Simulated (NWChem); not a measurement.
# Basis-set convergence for C₂HF₃

SMILES: FC=C(F)F
```xyz
6

F     -0.7679     1.7245     0.0000
C      0.3096     0.9357     0.0000
C      0.1931    -0.3914     0.0000
F     -0.9446    -1.0488     0.0000
F      1.2354    -1.1982     0.0000
H      1.2784     1.4361     0.0000
```
Charge 0, spin multiplicity 1.

The numbers come from NWChem runs, not from measurements. Structure: optimised with B3LYP/def2-SVP, a minimum by its harmonic frequencies.

Quantity: vertical ionisation energy at the level ΔPBE (Δ: difference of total energies, the cation a doublet at the parent's geometry with its hole in an orbital of symmetry a" (Cs labels); it is the state that the SCF runs reached, from PBE0 orbitals for Hartree-Fock references, and need not be the lowest).

The Pople sets run with spherical d functions. The structure started from a generated list of species. The stability of the SCF solutions was not checked.

The cost column gives rough processor time relative to STO-3G; each entry includes its own SCF.

| basis | functions | vertical ionisation energy (eV) | relative cost |
|---|---|---|---|
| STO-3G | 26 | … | 1 |
| 6-31G* | 72 | … | under 3 |
| cc-pVDZ | 75 | 9.72 | under 3 |
| pcseg-1 | 75 | 10.05 | under 3 |
| 6-31+G* | 92 | 10.06 | under 3 |
| aug-cc-pVDZ | 124 | 10.03 | 7 |
| aug-pcseg-1 | 124 | 10.07 | 7 |
| pcseg-2 | 164 | 10.04 | 10 |
| def2-TZVPP | 169 | … | 10 |

Question: Fill in the missing entries.

Answer: 
- STO-3G, vertical ionisation energy (eV): 6.47
- 6-31G*, vertical ionisation energy (eV): 9.58
- def2-TZVPP, vertical ionisation energy (eV): 9.98
